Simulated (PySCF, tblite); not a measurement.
**C₅H₁₀FGaSi: geometry, infrared bands and NMR shifts**

Wanted: the infrared bands and NMR shifts of C₅H₁₀FGaSi (`C=C[Si@]1(F)C[C@H]([GaH2])C1`), by calculation.

The runs use tblite 0.8.0 and PySCF 2.14.0, with density-fitted response routines of our own; the level of theory stands in each step. All values are computed, except where a source is named. Atoms count from 0, in the outputs and in this text.

**1. The starting structure**

18 atoms, charge 0, multiplicity 1; geometry from: force field or distance geometry start.

Bonds of the start (Å): C0–C1 1.32, C1–Si2 1.86, Si2–F3 1.66, Si2–C4 1.84, C4–C5 1.48, C5–Ga6 2.05, C5–C7 1.50, C7–Si2 1.82, C0–H8 1.10, C0–H9 1.09, C1–H10 1.09, C4–H11 1.10, C4–H12 1.11, C5–H13 1.12, Ga6–H14 1.64, Ga6–H15 1.50, C7–H16 1.11, C7–H17 1.12.

**2. Geometry optimisation with GFN2-xTB**

What the job is given:

```
{"job": {"kind": "relax", "xc": "GFN2-xTB", "basis": "xTB"}, "charge": 0, "multiplicity": 1}
C     -2.813100     1.264600    -1.110200
C     -1.916700     0.299400    -1.125300
Si    -1.014000    -0.028000     0.465800
F     -1.870000     0.283600     1.849100
C      0.664700     0.709300     0.389000
C      1.212800    -0.469500     1.106000
Ga     3.151500    -0.751400     0.492100
C      0.212500    -1.374800     0.452400
H     -2.942400     1.780600    -0.147500
H     -3.405200     1.533400    -1.985400
H     -1.718400    -0.279200    -2.029200
H      0.753500     1.682200     0.903400
H      1.059200     0.757200    -0.643700
H      1.096300    -0.391400     2.220600
H      3.669900     0.797300     0.371200
H      3.335500    -1.897100    -0.450800
H     -0.039100    -2.193600     1.163300
H      0.554300    -1.716400    -0.557000
```

Started as:

```
$ OMP_NUM_THREADS=1 python probes_run.py task.json out
```

One launch serves the whole session: the jobs run in the order shown.

Standard output:

```text
step      E/eV     max force
  0    -635.56603    4.178
  1    -635.97157    1.550
  2    -636.11971    1.382
  3    -636.37347    1.073
  4    -636.44668    0.940
  5    -636.51108    0.717
  6    -636.56632    0.430
  7    -636.58975    0.439
  8    -636.61712    0.448
  9    -636.63983    0.459
 10    -636.66483    0.360
 11    -636.68784    0.361
 12    -636.70868    0.411
 13    -636.72444    0.474
 14    -636.73827    0.414
 15    -636.75135    0.272
 16    -636.76187    0.246
 17    -636.77018    0.260
 18    -636.77868    0.240
 19    -636.78819    0.258
 20    -636.79670    0.249
 21    -636.80213    0.172
 22    -636.80561    0.194
 23    -636.80955    0.203
 24    -636.81536    0.249
 25    -636.82222    0.261
 26    -636.82867    0.187
 27    -636.83421    0.200
 28    -636.83941    0.168
 29    -636.84431    0.167
 30    -636.84774    0.118
 31    -636.84964    0.107
 32    -636.85094    0.118
 33    -636.85228    0.095
 34    -636.85367    0.078
 35    -636.85505    0.079
 36    -636.85650    0.102
 37    -636.85809    0.098
 38    -636.85955    0.069
 39    -636.86069    0.068
 40    -636.86168    0.073
 41    -636.86273    0.092
 42    -636.86391    0.094
 43    -636.86508    0.099
 44    -636.86614    0.093
 45    -636.86723    0.097
 46    -636.86852    0.104
 47    -636.86990    0.095
 48    -636.87115    0.113
 49    -636.87224    0.095
 50    -636.87330    0.091
 51    -636.87436    0.075
 52    -636.87552    0.116
 53    -636.87689    0.148
 54    -636.87900    0.155
 55    -636.88220    0.171
 56    -636.88531    0.127
 57    -636.88707    0.085
 58    -636.88815    0.075
 59    -636.88918    0.083
 60    -636.89041    0.096
 61    -636.89184    0.085
 62    -636.89317    0.095
 63    -636.89427    0.096
 64    -636.89521    0.079
 65    -636.89606    0.070
 66    -636.89673    0.058
 67    -636.89730    0.076
 68    -636.89780    0.067
 69    -636.89829    0.059
 70    -636.89876    0.053
 71    -636.89930    0.066
 72    -636.89995    0.070
 73    -636.90064    0.052
 74    -636.90125    0.053
 75    -636.90182    0.060
 76    -636.90264    0.084
 77    -636.90414    0.119
 78    -636.90660    0.141
 79    -636.90951    0.131
 80    -636.91207    0.169
 81    -636.91359    0.120
 82    -636.91582    0.114
 83    -636.91787    0.110
 84    -636.92351    0.121
 85    -636.92687    0.089
 86    -636.92560    0.347
 87    -636.93056    0.107
 88    -636.93167    0.084
 89    -636.93336    0.231
 90    -636.93484    0.153
 91    -636.93584    0.062
 92    -636.93703    0.076
 93    -636.93777    0.078
 94    -636.93862    0.070
 95    -636.93947    0.071
 96    -636.94037    0.073
 97    -636.94137    0.075
 98    -636.94249    0.072
 99    -636.94343    0.073
100    -636.94413    0.063
101    -636.94475    0.116
102    -636.94557    0.072
103    -636.94715    0.085
104    -636.94814    0.090
105    -636.94939    0.083
106    -636.95053    0.107
107    -636.95195    0.125
108    -636.95231    0.219
109    -636.95432    0.082
110    -636.95524    0.069
111    -636.95691    0.060
112    -636.95778    0.055
113    -636.95854    0.053
114    -636.95904    0.055
115    -636.95948    0.071
116    -636.96018    0.063
117    -636.96149    0.060
118    -636.96260    0.084
119    -636.96340    0.054
120    -636.96394    0.048
121    -636.96432    0.039
122    -636.96465    0.038
123    -636.96505    0.038
124    -636.96557    0.043
125    -636.96622    0.064
126    -636.96694    0.083
127    -636.96777    0.073
128    -636.96884    0.071
129    -636.97026    0.098
130    -636.97179    0.092
131    -636.97334    0.098
132    -636.97476    0.084
133    -636.97666    0.102
134    -636.97822    0.119
135    -636.98075    0.126
136    -636.98339    0.106
137    -636.98634    0.166
138    -636.99036    0.168
139    -636.99483    0.144
140    -637.00039    0.190
141    -637.00329    0.173
142    -637.00714    0.135
143    -637.01034    0.089
144    -637.01118    0.131
145    -637.01305    0.122
146    -637.01399    0.061
147    -637.01496    0.062
148    -637.01586    0.068
149    -637.01701    0.079
150    -637.01820    0.084
151    -637.01953    0.100
152    -637.02106    0.099
153    -637.02234    0.066
154    -637.02314    0.081
155    -637.02368    0.070
156    -637.02439    0.087
157    -637.02553    0.096
158    -637.02694    0.079
159    -637.02835    0.118
160    -637.03018    0.117
161    -637.03263    0.107
162    -637.03610    0.136
163    -637.03856    0.128
164    -637.04239    0.158
165    -637.04514    0.152
166    -637.04616    0.246
167    -637.04842    0.078
168    -637.04920    0.054
169    -637.05002    0.092
170    -637.05033    0.113
171    -637.05106    0.082
172    -637.05172    0.090
173    -637.05222    0.060
174    -637.05261    0.054
175    -637.05291    0.042
176    -637.05313    0.034
177    -637.05330    0.036
178    -637.05346    0.029
179    -637.05361    0.024
180    -637.05375    0.027
181    -637.05387    0.027
182    -637.05400    0.026
183    -637.05415    0.024
184    -637.05430    0.032
185    -637.05444    0.035
186    -637.05456    0.027
187    -637.05464    0.020
188    -637.05472    0.030
189    -637.05480    0.035
190    -637.05489    0.029
191    -637.05495    0.025
192    -637.05500    0.020
193    -637.05504    0.018
194    -637.05507    0.013
195    -637.05509    0.011
196    -637.05510    0.009
```

Along the way: (not every step is listed)

```csv
step,energy from step 0 (eV),largest force (eV/Å)
0,0.0000,4.1784
1,-0.4055,1.5501
2,-0.5537,1.3822
3,-0.8074,1.0728
4,-0.8807,0.9397
5,-0.9451,0.7174
6,-1.0003,0.4301
7,-1.0237,0.4393
8,-1.0511,0.4478
26,-1.2626,0.1866
44,-1.3001,0.0933
62,-1.3271,0.0954
80,-1.3460,0.1693
98,-1.3765,0.0719
116,-1.3942,0.0633
134,-1.4122,0.1185
152,-1.4550,0.0995
170,-1.4843,0.1135
188,-1.4887,0.0298
191,-1.4889,0.0249
192,-1.4890,0.0203
193,-1.4890,0.0181
194,-1.4890,0.0130
195,-1.4891,0.0110
196,-1.4891,0.0093
```

Close pairs (by a distance rule), those that changed most:

```csv
bond,before (Å),after (Å),change (Å)
Ga6–H15,1.495,1.593,+0.098
Si2–C7,1.822,1.901,+0.079
C4–C5,1.485,1.551,+0.066
Si2–C4,1.835,1.901,+0.066
C5–C7,1.499,1.551,+0.052
Ga6–H14,1.638,1.593,-0.044
Si2–F3,1.656,1.627,-0.030
C5–H13,1.123,1.095,-0.029
```

The final coordinates are the input of the step that follows.

**3. Infrared spectrum with GFN2-xTB**

What the job is given:

```
{"job": {"kind": "ir", "xc": "GFN2-xTB", "basis": "xTB"}, "charge": 0, "multiplicity": 1}
C     -2.407978     0.752492    -1.663815
C     -1.246272     0.394442    -1.141540
Si    -0.887307     0.239980     0.695002
F     -2.227373     0.608328     1.540099
C      0.765179     0.983095     1.269651
C      1.385932    -0.435915     1.197662
Ga     2.099326    -0.584406    -0.709037
C      0.100735    -1.303519     1.199922
H     -3.248814     0.986148    -1.032295
H     -2.571268     0.827941    -2.727230
H     -0.408638     0.161719    -1.802946
H      0.771504     1.395716     2.278093
H      1.239057     1.714456     0.604059
H      2.042574    -0.652423     2.046420
H      2.679534     0.678350    -1.488174
H      1.916655    -1.911684    -1.571080
H     -0.131803    -1.712402     2.182893
H      0.120199    -2.136002     0.486019
```

Standard output:

```text
mode    cm-1     km/mol
  1      55.7      0.21
  2      65.1      1.16
  3      95.1      2.34
  4     105.7      1.15
  5     138.2     10.93
  6     159.1      0.02
  7     185.0     16.64
  8     204.5      3.07
  9     250.5      7.04
 10     316.0     12.37
 11     393.8    157.97
 12     397.4    117.37
 13     483.6     30.42
 14     497.7     31.93
 15     517.0     81.58
 16     663.8     44.90
 17     676.9    357.85
 18     699.0     30.99
 19     736.8     50.69
 20     764.1    104.92
 21     814.9    113.61
 22     858.9    167.35
 23     923.7     16.23
 24     953.5     17.34
 25     999.3      7.32
 26    1002.7      0.84
 27    1010.0     14.33
 28    1018.4     22.56
 29    1048.5      1.85
 30    1147.6      0.17
 31    1168.9     14.96
 32    1199.1      9.29
 33    1231.8      0.15
 34    1260.3      0.63
 35    1403.3      2.63
 36    1454.5     21.98
 37    1460.3      2.09
 38    1485.8    353.50
 39    1545.7    805.97
 40    1664.4     12.64
 41    2883.0     30.35
 42    2885.5     30.01
 43    2902.6     54.21
 44    2914.1    114.07
 45    2981.6     13.12
 46    2985.0     58.98
 47    3087.2     17.09
 48    3119.9     20.14
```

Which atoms move in the most intense modes:

```csv
cm⁻¹,km/mol,atoms
394,158.0,"H15 41 %, H14 41 %"
397,117.4,"H15 37 %, H14 37 %"
677,357.9,"H14 48 %, H15 48 %"
815,113.6,"Si2 32 %, H16 10 %, H11 10 %"
859,167.3,"Si2 30 %, H12 13 %, H17 13 %, F3 13 %"
1486,353.5,"H14 49 %, H15 49 %"
1546,806.0,"H15 49 %, H14 49 %"
2914,114.1,H10 91 %
```

**4. Nuclear shieldings: PBE0/pcSseg-1**

Same as in step 3 but for these lines:

```diff
@@ -1,2 +1,2 @@
-{"job": {"kind": "ir", "xc": "GFN2-xTB", "basis": "xTB"}, "charge": 0, "multiplicity": 1}
+{"job": {"kind": "nmr", "xc": "PBE0", "basis": "pcSseg-1"}, "charge": 0, "multiplicity": 1}
 C     -2.407978     0.752492    -1.663815
```

Level: GIAO PBE0/pcSseg-1 NMR shielding, non-relativistic, gas phase.

Standard output:

```text
coarse grid: 69752 points
cycle   1  E = -2509.6279367229  dE =  2.179e-01  |g| = 1.140e+00  |ddm| = 4.050e+00
cycle   2  E = -2509.5182276279  dE =  1.097e-01  |g| = 1.418e+00  |ddm| = 1.629e+00
cycle   3  E = -2509.7761278558  dE = -2.579e-01  |g| = 1.257e-01  |ddm| = 1.045e+00
cycle   4  E = -2509.7785718799  dE = -2.444e-03  |g| = 5.960e-02  |ddm| = 1.451e-01
cycle   5  E = -2509.7792209669  dE = -6.491e-04  |g| = 9.344e-03  |ddm| = 4.907e-02
cycle   6  E = -2509.7792363883  dE = -1.542e-05  |g| = 3.999e-03  |ddm| = 1.027e-02
cycle   7  E = -2509.7792403107  dE = -3.922e-06  |g| = 1.227e-03  |ddm| = 3.882e-03
final grid: 146584 points
cycle   8  E = -2509.7792700731  dE =  5.081e-07  |g| = 1.951e-03  |ddm| = 2.880e-03
cycle   9  E = -2509.7792681707  dE =  1.902e-06  |g| = 3.336e-03  |ddm| = 4.212e-03
cycle  10  E = -2509.7792710225  dE = -2.852e-06  |g| = 2.179e-04  |ddm| = 2.671e-03
cycle  11  E = -2509.7792710313  dE = -8.867e-09  |g| = 2.702e-05  |ddm| = 1.767e-04
cycle  12  E = -2509.7792710315  dE = -1.241e-10  |g| = 5.357e-06  |ddm| = 2.938e-05
converged SCF energy = -2509.7792710315

GIAO shielding tensors (ppm)
atom      isotropic    diamagn.    paramagn.     s11        s22        s33       span
  0 C       42.679     250.450    -207.772    -85.801     39.305    174.532    260.332
  1 C       51.801     266.230    -214.429    -64.153     46.384    173.172    237.325
  2 Si     329.999     877.481    -547.481    300.377    303.978    385.642     85.265
  3 F      347.074     469.705    -122.631    300.113    360.711    380.399     80.286
  4 C      155.299     257.776    -102.477    111.667    169.668    184.561     72.894
  5 C      169.010     259.218     -90.208    156.800    167.489    182.740     25.941
  6 Ga    1118.597    2638.087   -1519.491    974.606   1071.923   1309.262    334.656
  7 C      155.166     257.766    -102.600    111.599    169.405    184.495     72.896
  8 H       25.204      29.445      -4.240     21.395     23.879     30.339      8.944
  9 H       25.175      28.127      -2.951     21.761     24.461     29.304      7.544
 10 H       25.905      33.808      -7.902     23.287     23.980     30.449      7.161
 11 H       29.080      31.822      -2.742     25.671     26.590     34.977      9.306
 12 H       29.365      32.588      -3.223     24.702     28.098     35.294     10.593
 13 H       29.336      32.753      -3.417     24.935     26.871     36.202     11.267
 14 H       24.857      28.194      -3.337     19.490     21.605     33.476     13.986
 15 H       24.853      28.197      -3.343     19.482     21.621     33.457     13.975
 16 H       29.077      31.815      -2.738     25.678     26.585     34.968      9.291
 17 H       29.352      32.591      -3.239     24.700     28.077     35.278     10.578
```

Wall time 1.8 min (1 thread of Arm Neoverse N1, shared host); peak memory 0.94 GiB.

The references, computed at this level on geometries of the same kind, shield at (ppm): ¹H TMS 31.72, ¹³C TMS 186.9, ²⁹Si TMS 349.2, ¹⁹F CFCl3 170.9. Their shielding less the atom's gives the shift. The references are single molecules in the gas phase, so shifts against H2O, NH3, PH3, H3PO4 or CFCl3 are not on the usual liquid scales and can be off by tens of ppm. Atoms listed in one row are averaged.

```csv
atoms,environment,σ (ppm),δ (ppm)
C0,terminal =CH2 carbon,42.7,144.2
C1,alkene CH,51.8,135.1
"C4, C7",sp3 CH2 bonded to Si,155.2,31.7
C5,sp3 CH bonded to Ga,169.0,17.9
"H14, H15",hydrogen on a Ga bonded to C,24.86,6.86
H9,hydrogen on a terminal =CH2 carbon,25.18,6.54
H8,hydrogen on a terminal =CH2 carbon,25.20,6.51
H10,hydrogen on an alkene CH,25.91,5.81
"H11, H16",hydrogen on an sp3 CH2 bonded to Si,29.08,2.64
H13,hydrogen on an sp3 CH bonded to Ga,29.34,2.38
"H12, H17",hydrogen on an sp3 CH2 bonded to Si,29.36,2.36
Si2,"silicon bonded to 3 C, F, in a 4-membered ring",330.0,19.2
F3,fluorine bonded to Si,347.1,-176.1
Ga6,"Ga bonded to C, 2 H",1119,–
```

The run also stored atomic charges by several schemes (e):

```csv
atoms,Mulliken,IAO,Hirshfeld,ESP fit
C0,-0.12,-0.26,-0.07,-0.33
C1,-0.57,-0.44,-0.14,-0.33
Si2,1.21,1.31,0.45,0.84
F3,-0.42,-0.52,-0.20,-0.34
"C4, C7",-0.49,-0.57,-0.18,-0.49
C5,-0.60,-0.36,-0.13,-0.12
Ga6,0.47,0.49,0.41,0.60
```

Mayer bond orders: C0–C1 2.01, C1–Si2 0.86, Si2–F3 0.96, Si2–C4 0.91, C4–C5 0.93, C5–Ga6 0.77, C5–C7 0.93, C7–Si2 0.90.

Ring of atoms Si2, C4, C5, C7: NICS(0) -2.4, NICS(1) -2.1, NICS(1)zz 0.6 ppm (means of both faces; NICS(1) differs between them: -3.4 and -0.8).

The fields below are evaluated on a grid from the run's orbitals.

Frontier orbitals at PBE0/pcSseg-1, with the share of their density that lies nearest to each atom:

```csv
orbital,energy (eV),lies on
HOMO,-7.42,"C5 35 %; Ga6 16 %; H14, H15 about 7 % each"
LUMO,-1.72,"Ga6 47 %; H14, H15 about 13 % each; H10 10 %"
```

ELF in a plane through or near 10 of the atoms.

Ten even steps from '0' (0.00) to '9' (1.00):
```
0000000000000000000000000000
0000000000000000000000000000
0000000000000000000000000000
0000000000111000000000000000
0000000001232100000000000000
0000000011321100570000100000
0000000012661106993007960000
0000000221651019995059996000
0000001268542005866669995000
0000016776661027825583630000
0000049993241105986538610000
0000069997532186261399980000
0000018963101154120089970000
0000000000000137784004300000
0000000000000058376100000000
0000000000000048884100000000
0000000000000013320000000000
0000000000000000000000000000
0000000000000000000000000000
0000000000000000000000000000
```
The map spans 12.7 Å across and 10.4 Å up, centred on the molecule. Atoms in the plane (x, y in Å): C0 (3.1, 0.2), C1 (1.7, 0.4), Si2 (0.5, -1.0), F3 (1.2, -2.4), C5 (-1.8, -0.2), Ga6 (-1.5, 1.8), H8 (3.5, -0.8), H9 (3.8, 1.0), H10 (1.3, 1.4), H13 (-2.9, -0.6).

On the surface of density 0.002 e/bohr³ the electrostatic potential runs from -1.02 V near F3 to 2.16 V near Ga6.

**5. What came out**

| quantity | value |
| --- | --- |
| strongest single infrared mode (GFN2-xTB) | 1546 cm⁻¹, 806 km/mol |
| zero-point energy (GFN2-xTB) | 78.4 kcal/mol |
| ¹³C shifts against TMS (PBE0/pcSseg-1, means over atoms taken as alike) | 144.2, 135.1, 31.7, 17.9 ppm |
| ¹H shifts against TMS (PBE0/pcSseg-1, means over atoms taken as alike) | 6.86, 6.54, 6.51, 5.81, 2.64, 2.38, 2.36 ppm |
| ²⁹Si shifts against TMS (PBE0/pcSseg-1) | 19.2 ppm |
| ¹⁹F shifts against CFCl3 (PBE0/pcSseg-1) | -176.1 ppm |
| shieldings of Ga (PBE0/pcSseg-1) | Ga6 1118.6 ppm |
| surface potential, least and greatest | -1.02 V and 2.16 V |

In words: The optimisation took 196 steps and gained 1.489 eV; among the close pairs (by a distance rule), Ga6–H15 changed most, from 1.495 to 1.593 Å. No mode is imaginary among the 48: a minimum at this level. The strongest single mode, at 1546 cm⁻¹, moves mainly H15 and H14. Unscaled tight-binding wavenumbers are off by several per cent, some by more. Its intensities can rank the bands wrongly. The most deshielded carbon is C0 (terminal =CH2 carbon), at 144.2 ppm: the olefinic region. At PBE0/pcSseg-1: The widest tensor belongs to Ga6: span 335 ppm, with a paramagnetic part of -1519 ppm. At PBE0/pcSseg-1, counted by nearest atom on the grid, the HOMO lies on C5 35 %; Ga6 16 %, the LUMO on Ga6 47 %; H14, H15 about 13 % each. Spin-orbit coupling is left out, which matters for shieldings and couplings at and beside the heavy atoms.
